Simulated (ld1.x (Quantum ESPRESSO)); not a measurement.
**At: generating and testing a TM potential**

Task: generate the file, and judge it by its errors in other configurations, its logarithmic derivatives, its ghosts and its cutoff.

Program: ld1.x (Quantum ESPRESSO) 7.5. Reference atom: PBE, scalar-relativistic, spherical and spin-unpolarised. All values are calculated.

**1. The design**

Typed settings, in words:

```
element                 : astatine (At, Z = 85)
type                    : norm-conserving Troullier–Martins (Kleinman–Bylander form)
frozen core             : [Xe] 4f14 5d10
valence charge          : 7
reference configuration : 6s2 6p4.75 (charge +0.25)
partial waves           : 6s (bound): rc 1.50 bohr; 6p (bound): rc 1.85 bohr; 6d channel at 0.3 Ry: rc 1.70 bohr
local potential         : all-electron potential smoothed inside 1.35 bohr (lloc = -1)
core correction         : Bessel-smoothed model core inside 1.40 bohr
```

The nodes and maxima of the atom's own shells, from an earlier all-electron run, set the scale for the radii.

All-electron outer shells of the reference configuration (PBE, scalar-relativistic, ld1.x):

```csv
shell,level (eV),outermost node (bohr),outermost maximum (bohr)
5d,-41.74,0.49,0.97
6s,-21.40,0.93,1.70
6p,-8.53,1.07,2.16
6d,-0.13,1.42,6.41
```

**2. The generation run**

Contents of At.in:

```
 &input
   title='At', zed=85., rel=1, dft='PBE', iswitch=3,
   config='[Xe] 4f14 5d10 6s2 6p4.75 6d-2',
   nld=3, rlderiv=2.00, eminld=-4.0, emaxld=5.0, deld=0.02
 /
 &inputp
   pseudotype=2, tm=.true., lloc=-1, rcloc=1.35,
   nlcc=.true., new_core_ps=.true., rcore=1.40,
   file_pseudopw='At.UPF', file_wfcaegen='ae.wfc', file_wfcncgen='nc.wfc', file_beta='beta', file_chi='chi'
 /
3
6S  1  0   2.00   0.00  1.50  1.50  0.0
6P  2  1   4.75   0.00  1.85  1.85  0.0
6D  3  2  -2.00   0.30  1.70  1.70  0.0
 &test
   configts(1)='6s2 6p4.75'
 /
```

On the command line:

```bash
$ ld1.x < At.in > At.out
```

Output in At.out (without the banner and most projector matrices):

```text
     Program LD1 v.7.5
     --------------------------- All-electron run ----------------------------

     At
     scalar relativistic calculation

     atomic number is 85.00
     dft =PBE   lsd =0 sic =0 latt =0  beta=0.20 tr2=1.0E-14
     Exchange-correlation= PBE
                           (   1   4   3   4   0   0   0)
     mesh =1285 r(mesh) = 100.21809 a.u. xmin = -7.00 dx = 0.01250
     1 Ry =  13.60569312 eV, c = 137.03599908

     n l     nl                  e(Ry)          e(Ha)          e(eV)
     1 0     1S 1( 2.00)     -7051.9715     -3525.9858    -95946.9607
     2 0     2S 1( 2.00)     -1278.5561      -639.2781    -17395.6424
     2 1     2P 1( 6.00)     -1087.0155      -543.5077    -14789.5988
     3 0     3S 1( 2.00)      -312.0706      -156.0353     -4245.9370
     3 1     3P 1( 6.00)      -257.7509      -128.8755     -3506.8799
     4 0     4S 1( 2.00)       -73.6226       -36.8113     -1001.6868
     4 1     4P 1( 6.00)       -55.8404       -27.9202      -759.7476
     3 2     3D 1(10.00)      -204.9953      -102.4977     -2789.1032
     5 0     5S 1( 2.00)       -13.8655        -6.9328      -188.6504
     5 1     5P 1( 6.00)        -8.7429        -4.3714      -118.9530
     4 2     4D 1(10.00)       -36.0745       -18.0373      -490.8187
     4 3     4F 1(14.00)       -14.4515        -7.2257      -196.6225
     5 2     5D 1(10.00)        -3.0680        -1.5340       -41.7422
     6 0     6S 1( 2.00)        -1.5727        -0.7864       -21.3981
     6 1     6P 1( 4.75)        -0.6267        -0.3134        -8.5271

     final scf error:  2.4E-16 reached in  26 iterations

     Etot =  -45735.721253 Ry,  -22867.860627 Ha, -622266.188128 eV

     Ekin =   52288.349063 Ry,   26144.174532 Ha,  711419.231264 eV
     Encl = -114625.663600 Ry,  -57312.831800 Ha,-1559561.602961 eV
     Eh   =   17423.735108 Ry,    8711.867554 Ha,  237061.992931 eV
     Exc  =    -822.141824 Ry,    -411.070912 Ha,  -11185.809362 eV

     normalization and overlap integrals

     s(1S/1S) =  1.000000  <r> =   0.0153  <r2> =    0.0003  r(max) =   0.0093
     s(2S/2S) =  1.000000  <r> =   0.0643  <r2> =    0.0049  r(max) =   0.0541
     s(2P/2P) =  1.000000  <r> =   0.0588  <r2> =    0.0042  r(max) =   0.0454
     s(3S/3S) =  1.000000  <r> =   0.1659  <r2> =    0.0315  r(max) =   0.1526
     s(3P/3P) =  1.000000  <r> =   0.1685  <r2> =    0.0329  r(max) =   0.1545
     s(4S/4S) =  1.000000  <r> =   0.3632  <r2> =    0.1488  r(max) =   0.3438
     s(4P/4P) =  1.000000  <r> =   0.3884  <r2> =    0.1713  r(max) =   0.3614
     s(3D/3D) =  1.000000  <r> =   0.1528  <r2> =    0.0273  r(max) =   0.1265
     s(5S/5S) =  1.000000  <r> =   0.7885  <r2> =    0.6956  r(max) =   0.7370
     s(5P/5P) =  1.000000  <r> =   0.8950  <r2> =    0.9011  r(max) =   0.8248
     s(4D/4D) =  1.000000  <r> =   0.4064  <r2> =    0.1903  r(max) =   0.3706
     s(4F/4F) =  1.000000  <r> =   0.4177  <r2> =    0.2071  r(max) =   0.3270
     s(5D/5D) =  1.000000  <r> =   1.1222  <r2> =    1.4463  r(max) =   0.9703
     s(6S/6S) =  1.000000  <r> =   1.9457  <r2> =    4.2645  r(max) =   1.7029
     s(6P/6P) =  1.000000  <r> =   2.5901  <r2> =    7.6837  r(max) =   2.1594

     ------------------------ End of All-electron run ------------------------

     --------------------- Generating NC pseudopotential ---------------------

      Generating local potential from pseudized AE potential:
      Matching radius rcloc =   1.3500

      Local pseudo, rcloc= 1.360 Estimated cut-off energy=    13.58 Ry

      Computing core charge for nlcc:

       r > 1.41 : true rho core
      Core charge pseudized with two Bessel functions
      Integrated core pseudo-charge :  23.80

      Wfc   6S  rcut= 1.503  Using Troullier-Martins method

      Wfc   6P  rcut= 1.836  Using Troullier-Martins method

      Wfc   6D  rcut= 1.703  Using Troullier-Martins method

     ------------------- End of pseudopotential generation -------------------

     [... the all-electron block is printed once more ...]


     Computing logarithmic derivative in   1.99096
     Computing logarithmic derivative in   1.99096
     Computing the partial wave expansion
     R is outside the sphere for l=    0 j= 0.00
     R is outside the sphere for l=    1 j= 0.00
     R is outside the sphere for l=    2 j= 0.00

     ---------------------- Testing the pseudopotential ----------------------

     At
     scalar relativistic calculation

     atomic number is 85.00   valence charge is  7.00
     dft =PBE   lsd =0 sic =0 latt =0  beta=0.20 tr2=1.0E-14
     mesh =1285 r(mesh) = 100.21809 xmin = -7.00 dx = 0.01250

     n l     nl             e AE (Ry)        e PS (Ry)    De AE-PS (Ry)
     1 0     6S   1( 2.00)       -1.57273       -1.57273        0.00000
     2 1     6P   1( 4.75)       -0.62673       -0.62673       -0.00000

     eps = 3.2E-16  iter =  4

     Etot =  -45735.721253 Ry,  -22867.860627 Ha, -622266.188128 eV
     Etotps =   -73.750542 Ry,     -36.875271 Ha,   -1003.427247 eV

     Ekin =       5.710382 Ry,       2.855191 Ha,      77.693701 eV
     Encl =     -47.004827 Ry,     -23.502414 Ha,    -639.533252 eV
     Ehrt =      17.112693 Ry,       8.556346 Ha,     232.830046 eV
     Ecxc =     -56.958008 Ry,     -28.479004 Ha,    -774.953179 eV
     (Ecc =     -51.345773 Ry,     -25.672886 Ha,    -698.594830 eV)
     Epseu=       7.389218 Ry,       3.694609 Ha,     100.535437 eV

     ---------------------- End of pseudopotential test ----------------------
```

It took 2.3 s on 1 thread of Neoverse-V1, shared host. This counts the later configuration tests of the new file too.

All-electron and pseudo partial waves u(r) = r·R(r), from the program's wave files:

| r (bohr) | 6p AE | 6p PS | 6s AE | 6s PS |
| --- | --- | --- | --- | --- |
| 0.093 | -0.1106 | 0.0032 | -0.1369 | 0.0408 |
| 0.185 | -0.0130 | 0.0125 | 0.0066 | 0.0798 |
| 0.278 | 0.2086 | 0.0276 | 0.2940 | 0.1167 |
| 0.370 | 0.1542 | 0.0473 | 0.1353 | 0.1498 |
| 0.463 | -0.0409 | 0.0709 | -0.1744 | 0.1796 |
| 0.555 | -0.2197 | 0.0969 | -0.3873 | 0.2061 |
| 0.648 | -0.3209 | 0.1248 | -0.4428 | 0.2318 |
| 0.740 | -0.3364 | 0.1534 | -0.3655 | 0.2592 |
| 0.833 | -0.2845 | 0.1834 | -0.2047 | 0.2930 |
| 0.925 | -0.1900 | 0.2145 | -0.0100 | 0.3366 |
| 1.018 | -0.0716 | 0.2483 | 0.1891 | 0.3949 |
| 1.110 | 0.0524 | 0.2856 | 0.3682 | 0.4687 |
| 1.203 | 0.1743 | 0.3281 | 0.5210 | 0.5568 |
| 1.295 | 0.2852 | 0.3759 | 0.6407 | 0.6484 |
| 1.388 | 0.3840 | 0.4295 | 0.7304 | 0.7309 |
| 1.480 | 0.4675 | 0.4858 | 0.7912 | 0.7912 |
| 1.573 | 0.5373 | 0.5424 | 0.8282 | 0.8282 |
| 1.665 | 0.5927 | 0.5935 | 0.8447 | 0.8447 |
| 1.758 | 0.6360 | 0.6360 | 0.8447 | 0.8447 |
| 1.850 | 0.6675 | 0.6675 | 0.8319 | 0.8319 |
| 1.943 | 0.6893 | 0.6893 | 0.8090 | 0.8090 |
| 2.035 | 0.7023 | 0.7023 | 0.7790 | 0.7790 |
| 2.128 | 0.7078 | 0.7078 | 0.7434 | 0.7434 |
| 2.220 | 0.7071 | 0.7071 | 0.7048 | 0.7048 |
| 2.313 | 0.7010 | 0.7010 | 0.6637 | 0.6637 |
| 2.405 | 0.6906 | 0.6906 | 0.6222 | 0.6222 |

[end of part 1 of 2]
